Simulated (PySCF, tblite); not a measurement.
**C4H4BrClO: geometry, infrared bands and NMR shifts**

What infrared bands and NMR shifts should C4H4BrClO (`C/C=C(/Cl)C(=O)Br`) show?

Computed with tblite 0.8.0 and PySCF 2.14.0, with density-fitted response routines of our own, on a single molecule in the gas phase. Atoms count from 0, in the outputs and in this text.

## Step 1: Starting geometry

11 atoms, charge 0, multiplicity 1; geometry from: force field or distance geometry start.

Bonds of the start (Å): C0–C1 1.48, C1–C2 1.31, C2–Cl3 1.79, C2–C4 1.45, C4–O5 1.23, C4–Br6 1.92, C0–H7 1.13, C0–H8 1.11, C0–H9 1.13, C1–H10 1.09.

## Step 2: Geometry optimisation with GFN2-xTB

The job: settings as JSON, then the geometry in Å.

```
{"job": {"kind": "relax", "xc": "GFN2-xTB", "basis": "xTB"}, "charge": 0, "multiplicity": 1}
C      1.462900    -0.107400     0.233600
C      0.436900     0.832000    -0.273300
C     -0.818800     0.453200    -0.303000
Cl    -1.964700     1.670100    -0.934200
C     -1.309900    -0.846700     0.124000
O     -0.618000    -1.764600     0.561500
Br    -3.200500    -1.147200    -0.044400
H      2.457800     0.417300     0.124400
H      1.473200    -1.098300    -0.266200
H      1.323500    -0.231100     1.347900
H      0.763100     1.825200    -0.596300
```

Launch:

```
$ OMP_NUM_THREADS=1 python probes_run.py task.json out
```

One launch serves the whole session: the jobs run in the order shown.

**Question.** This job is followed by: GFN2-xTB harmonic vibrations, gas phase; GIAO PBE0/pcSseg-1 NMR shielding, non-relativistic, gas phase. Predict these results of the whole session: strongest single infrared mode (GFN2-xTB); zero-point energy (GFN2-xTB); 13C shifts against TMS (PBE0/pcSseg-1); 1H shifts against TMS (PBE0/pcSseg-1, means over atoms taken as alike); 35Cl shifts against HCl (PBE0/pcSseg-1); 17O shifts against H2O (PBE0/pcSseg-1); 79Br shifts against HBr (PBE0/pcSseg-1).

**Answer**, as computed:

| quantity | value |
| --- | --- |
| strongest single infrared mode (GFN2-xTB) | 1779 cm⁻¹, 223 km/mol |
| zero-point energy (GFN2-xTB) | 43.1 kcal/mol |
| 13C shifts against TMS (PBE0/pcSseg-1) | 184.6, 159.7, 138.6, 21.4 ppm |
| 1H shifts against TMS (PBE0/pcSseg-1, means over atoms taken as alike) | 7.35, 2.35 ppm |
| 35Cl shifts against HCl (PBE0/pcSseg-1) | 279 ppm |
| 17O shifts against H2O (PBE0/pcSseg-1) | 630.0 ppm |
| 79Br shifts against HBr (PBE0/pcSseg-1) | 1111 ppm |

In words: The optimisation took 28 steps and gained 0.301 eV; among the close pairs (by a distance rule), C2–Cl3 changed most, from 1.787 to 1.728 Å. No mode is imaginary among the 27: a minimum at this level. The strongest single mode, at 1779 cm⁻¹, moves mainly C4 and O5. Unscaled tight-binding wavenumbers are off by several per cent, some by more. Its intensities can rank the bands wrongly. C4 stands next to heavy halogen, whose spin-orbit shielding this run leaves out, so the computed shift lies too far downfield, most of all for carbon beside Br or I. H10 (hydrogen on a β carbon of a C=C–C=O unit) lies farthest downfield among hydrogen, at 7.35 ppm; attached to an sp2 carbon and in the plane of the double bond. At PBE0/pcSseg-1: Shielding is most anisotropic at Br6 (span 2003 ppm, paramagnetic term -1611 ppm). Spin-orbit coupling is left out, which matters for shieldings and couplings at and beside the heavy atoms.

Wall time with 11 atoms in the input: PBE0/pcSseg-1 NMR shielding in PySCF, 34 s, on one thread of Intel Xeon Platinum 8375C. Time covers all that its run computed. The hosts were shared with other jobs.
